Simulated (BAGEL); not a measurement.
**ROHF/6-31G(d) (density fitting with qzvpp-jkfit, spherical functions) run of C2H2ClSi (SMILES C#C[SiH]Cl)**

Aim: the vertical doublet–quartet gap of C2H2ClSi at ROHF/6-31G* (density fitting with qzvpp-jkfit, spherical functions), from 2 runs. 

The results are computed with BAGEL 1.2.2.

1 further run of the same task is left out (it didn't finish).

### 1 The molecule

C2H2ClSi has 6 atoms, charge 0, and is taken as a doublet. As SMILES, `C#C[SiH]Cl`. The shape is that of a PBE0-D4/def2-TZVP optimisation.

Bond lengths: C1–C2 1.209 Å, C2–Si3 1.803 Å, Si3–Cl4 2.050 Å, C1–H5 1.066 Å, Si3–H6 1.483 Å. Angles: C1–C2–Si3 173.7°, C2–Si3–Cl4 110.6°, C2–C1–H5 179.1°, C2–Si3–H6 111.0°, Cl4–Si3–H6 109.1°.

### 2 The energy at ROHF/6-31G(d) (density fitting with qzvpp-jkfit, spherical functions)

calc.json reads:

```json
{ "bagel": [

{
  "title": "molecule",
  "basis": "6-31gs.json",
  "df_basis": "qzvpp-jkfit",
  "angstrom": true,
  "geometry": [
    { "atom": "C", "xyz": [    0.714800,    0.643200,   -1.492400 ] },
    { "atom": "C", "xyz": [    0.338800,    0.173700,   -0.443400 ] },
    { "atom": "Si", "xyz": [   -0.056100,   -0.632400,    1.120600 ] },
    { "atom": "Cl", "xyz": [   -1.813800,   -1.676600,    0.970900 ] },
    { "atom": "H", "xyz": [    1.032800,    1.066900,   -2.417800 ] },
    { "atom": "H", "xyz": [   -0.174500,    0.361200,    2.215700 ] }
  ]
},
{
  "title": "rohf",
  "nopen": 1
},
{
  "title": "print",
  "file": "orbitals.molden",
  "orbitals": true
}

]}
```

The basis set 6-31G* is read from a file made from the Basis Set Exchange's data (not shown).

Run with:

```bash
BAGEL_NUM_THREADS=1 BAGEL calc.json > calc.out
```

Log:

```text
* using 1 threads per process

  ===============================================================
  ===============================================================

  *** Geometry ***

  { "atom" : "C", "xyz" : [      1.350776,      1.215472,     -2.820227 ] },
  { "atom" : "C", "xyz" : [      0.640239,      0.328245,     -0.837905 ] },
  { "atom" : "Si", "xyz" : [     -0.106014,     -1.195063,      2.117627 ] },
  { "atom" : "Cl", "xyz" : [     -3.427585,     -3.168315,      1.834735 ] },
  { "atom" : "H", "xyz" : [      1.951709,      2.016149,     -4.568980 ] },
  { "atom" : "H", "xyz" : [     -0.329757,      0.682569,      4.187066 ] },

  Number of auxiliary basis functions:      442

  Since a DF basis is specified, we compute 2- and 3-index integrals:
    o Being stored without compression. Storage requirement is 0.016 GB

  Number of basis functions:       68
  Number of electrons      :       45

    * METHOD: MOLECULE                             0.19

  *** Open-shell HF ***

  === Nuclear Repulsion ===
   164.5453537853

      * DIIS with orbital gradients will be used.

  === ROHF iteration (6-31gs.json) ===
      0       -825.12214161          0.03051673           0.08
      1       -825.22223111          0.01429800           0.08
      2       -825.24104355          0.00700222           0.08
      3       -825.24643163          0.00206823           0.08
      4       -825.24726087          0.00093028           0.08
      5       -825.24757009          0.00022813           0.08
      6       -825.24765629          0.00003394           0.08
      7       -825.24769276          0.00001287           0.08
      8       -825.24769528          0.00000635           0.08
      9       -825.24769568          0.00000217           0.08
     10       -825.24769580          0.00000123           0.08
     11       -825.24769589          0.00000080           0.08
     12       -825.24769587          0.00000032           0.08
     13       -825.24769588          0.00000013           0.08
     14       -825.24769588          0.00000004           0.08
     15       -825.24769588          0.00000002           0.08
     16       -825.24769588          0.00000001           0.08
    * SCF iteration converged.

    * S^2 (ROHF) is 0.7500

    * Permanent dipole moment:
           (   -0.758003,    -0.482121,     0.298625) a.u.

    * METHOD: ROHF                                 1.51

    * METHOD: PRINT                                0.01

  ===============================================================
```

Wall time 1.9 s (1 thread of Arm Neoverse V1, shared host); peak memory 0.093 GiB.

### 3 The quartet

input.json reads:

```json
{ "bagel": [

{
  "title": "molecule",
  "basis": "6-31gs.json",
  "df_basis": "qzvpp-jkfit",
  "angstrom": true,
  "geometry": [
    { "atom": "C", "xyz": [    0.714800,    0.643200,   -1.492400 ] },
    { "atom": "C", "xyz": [    0.338800,    0.173700,   -0.443400 ] },
    { "atom": "Si", "xyz": [   -0.056100,   -0.632400,    1.120600 ] },
    { "atom": "Cl", "xyz": [   -1.813800,   -1.676600,    0.970900 ] },
    { "atom": "H", "xyz": [    1.032800,    1.066900,   -2.417800 ] },
    { "atom": "H", "xyz": [   -0.174500,    0.361200,    2.215700 ] }
  ]
},
{
  "title": "rohf",
  "nopen": 3
},
{
  "title": "print",
  "file": "orbitals.molden",
  "orbitals": true
}

]}
```

The basis set 6-31G* is read from a file made from the Basis Set Exchange's data (not shown).

Run with:

```bash
BAGEL_NUM_THREADS=1 BAGEL input.json > input.out
```

Log:

```text
* using 1 threads per process

  ===============================================================
  ===============================================================

  *** Geometry ***

  { "atom" : "C", "xyz" : [      1.350776,      1.215472,     -2.820227 ] },
  { "atom" : "C", "xyz" : [      0.640239,      0.328245,     -0.837905 ] },
  { "atom" : "Si", "xyz" : [     -0.106014,     -1.195063,      2.117627 ] },
  { "atom" : "Cl", "xyz" : [     -3.427585,     -3.168315,      1.834735 ] },
  { "atom" : "H", "xyz" : [      1.951709,      2.016149,     -4.568980 ] },
  { "atom" : "H", "xyz" : [     -0.329757,      0.682569,      4.187066 ] },

  Number of auxiliary basis functions:      442

  Since a DF basis is specified, we compute 2- and 3-index integrals:
    o Being stored without compression. Storage requirement is 0.016 GB

  Number of basis functions:       68
  Number of electrons      :       45

    * METHOD: MOLECULE                             0.18

  *** Open-shell HF ***

  === Nuclear Repulsion ===
   164.5453537853

      * DIIS with orbital gradients will be used.

  === ROHF iteration (6-31gs.json) ===
      0       -824.92397787          0.02802281           0.08
      1       -825.03645725          0.01409683           0.08
      2       -825.06951769          0.00690895           0.08
      3       -825.07789922          0.00217889           0.08
      4       -825.08180768          0.00112185           0.08
      5       -825.08308435          0.00076782           0.08
      6       -825.08381684          0.00047354           0.08
      7       -825.08413575          0.00031516           0.08
      8       -825.08430374          0.00017859           0.08
      9       -825.08434219          0.00010154           0.08
     10       -825.08434883          0.00007432           0.08
     11       -825.08435661          0.00006641           0.08
     12       -825.08436548          0.00006290           0.08
     13       -825.08437816          0.00005934           0.08
     14       -825.08440050          0.00005340           0.08
     15       -825.08442273          0.00004726           0.08
     16       -825.08443985          0.00003972           0.08
     17       -825.08444942          0.00003170           0.08
     18       -825.08445468          0.00002319           0.08
     19       -825.08445684          0.00001406           0.08
     20       -825.08445759          0.00000877           0.08
     21       -825.08445783          0.00000664           0.08
     22       -825.08445809          0.00000494           0.08
     23       -825.08445835          0.00000336           0.08
     24       -825.08445848          0.00000239           0.08
     25       -825.08445855          0.00000168           0.08
     26       -825.08445857          0.00000117           0.08
     27       -825.08445857          0.00000088           0.08
     28       -825.08445857          0.00000070           0.08
     29       -825.08445857          0.00000058           0.08
     30       -825.08445858          0.00000049           0.08
     31       -825.08445858          0.00000035           0.08
     32       -825.08445858          0.00000025           0.08
     33       -825.08445858          0.00000021           0.08
     34       -825.08445858          0.00000018           0.08
     35       -825.08445858          0.00000015           0.08
     36       -825.08445858          0.00000009           0.08
     37       -825.08445858          0.00000006           0.08
     38       -825.08445858          0.00000003           0.08
     39       -825.08445858          0.00000001           0.08
    * SCF iteration converged.

    * S^2 (ROHF) is 3.7500

    * Permanent dipole moment:
           (   -0.869652,    -0.640939,     0.538939) a.u.

    * METHOD: ROHF                                 3.40

    * METHOD: PRINT                                0.01

  ===============================================================
```

It took 3.9 s on 1 thread of Arm Neoverse V1, shared host; peak memory 0.093 GiB.

### 4 Outcome

Level: ROHF/6-31G* (density fitting with qzvpp-jkfit, spherical functions).

| quantity | value |
| --- | --- |
| doublet: total energy | -825.24770 Eh |
| doublet: dipole moment | 2.41 D |
| doublet: ⟨S²⟩ | 0.750 |
| quartet: total energy | -825.08446 Eh |
| quartet: dipole moment | 3.07 D |
| quartet: ⟨S²⟩ | 3.750 |
| vertical energy of the quartet above the doublet | 4.442 eV |

**Reading.** At this shape the quartet lies 4.44 eV (429 kJ/mol) above the doublet.
